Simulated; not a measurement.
# RuGe+ (doublet): wave-function methods side by side, def2-SVP

An exercise on one series of results from a longer session: the logs are not shown, and one member is left open.

Program: an electronic-structure code, Gaussian basis. Level of theory: def2-SVP, core rule «outside noble gas», up to 18 orbitals frozen. These are calculated values, not measurements.

The runs, in order: UHF; CCSD(T) on ROHF; CCSD(T) on UHF; CISD as a restricted active space (open shells left free, so some higher excitations enter); CCSDT(Q) on ROHF; CCSDT(Q) on UHF; CASSCF and MRCISD+Q, 11 electrons in 10 orbitals; CASSCF and NEVPT2, 11 electrons in 10 orbitals.

11 further runs of the same task are left out: 4 that didn't finish, 7 set aside as unsound or not needed. Runs told in other sessions of the task aren't counted.

**The geometry**

The geometry is a PBE0/def2-TZVP stationary point (not a proven minimum) of the parent state, kept for this charge and spin. No spin-orbit coupling is included. Elements past krypton take def2 core potentials. The filled d shell of Ge may be among the frozen orbitals whatever the setting's name suggests.

2 atoms, charge 1, spin multiplicity 2.

Atoms are counted from 1 here; the program's logs count them from 0.

Bond lengths: Ru1–Ge2 2.130 Å.

The first run:

in.yaml reads:

```yaml
crystal:
  periodic: [false, false, false]
  atoms:
    - {symbol: Ru, position_ang: [0.000000, 0.000000, 0.000000]}
    - {symbol: Ge, position_ang: [0.000000, 0.000000, 2.129800]}
basis:
  gaussian: {orbitals: def2-SVP}
total_charge: 1
magnetization: {spin_polarized: true, initial_magnetization: 1}
hamiltonian: {xc: hf}
output: {orbitals: {seedname: orbitals}}
```

On the command line:

```
$ dft run in.yaml --threads 1 --pin off --events-out ev --progress --plain --max-ram 2393MiB
```

Steps of the session up to this table: UHF; CCSD(T) on ROHF; CCSD(T) on UHF; CISD as a restricted active space (open shells left free, so some higher excitations enter); CCSDT(Q) on ROHF; CCSDT(Q) on UHF; CASSCF and MRCISD+Q, 11 electrons in 10 orbitals; CASSCF and NEVPT2, 11 electrons in 10 orbitals.

One of the session's tables, all rows but one given; the rest of the session is left out.

```
          method  from RCCSDT(Q) (meV)
            ROHF                     ?
             UHF               +7350.0
            RMP2                +795.2
            UMP2               +1691.1
           RCCSD                +735.9
           UCCSD                +575.5
        RCCSD(T)                +133.8
        UCCSD(T)                +179.9
          RCCSDT                 +83.7
       RCCSDT(Q)                     0
  CASSCF valence               +4679.4
  NEVPT2 valence                +782.4
  MRCISD valence                +336.9
MRCISD+Q valence                 +32.4
```

Q: Estimate the row for ROHF from the others.

As computed: from RCCSDT(Q) (meV): +8891.8. In the column «from RCCSDT(Q) (meV)» it is the highest.

Not comparable, so not listed: CISD as a restricted active space (open shells left free, so some higher excitations enter); CCSDT(Q) on UHF (they don't share determinant, frozen orbitals or solution with the rows shown, or repeat one).

Caveats from the session: The determinant of HF (⟨S²⟩ 2.35) is far from a pure spin state, so its energy mixes those of several spin states; that is harmless only where they are near-degenerate. The determinant of CCSD(T) (⟨S²⟩ 2.29) is far from a pure spin state, so its energy mixes those of several spin states; high orders of coupled cluster remove much of that, low ones don't. The determinant of CCSDT(Q) (⟨S²⟩ 2.34) is far from a pure spin state, so its energy mixes those of several spin states; high orders of coupled cluster remove much of that, low ones don't. The program flags UCCSD(T) as in doubt, so read those rows with care; the flags are large difference, large orbital response. Warnings: spin contamination; coupled cluster took another determinant than the lowest; large T1 diagnostic. Restricted and unrestricted rows rest on different reference determinants; a gap between their highest levels can come from leftover correlation error, from unlike frozen cores or from another state. Warnings in the runs' records: large orbital response.

Time and hardware: 8 timed runs behind this (inputs of 2 atoms) needed 15 s to 4.2 min of wall time each (median 51 s), on one thread of Arm Neoverse V1. Of these: CCSD(T)/def2-SVP (2 runs), 70 s to 2 min each; CCSDT(Q)/def2-SVP (2 runs), 2.6 to 4.2 min each. Each time covers all that its run computed. The hosts were shared, so the times are rough. The program was a development build.
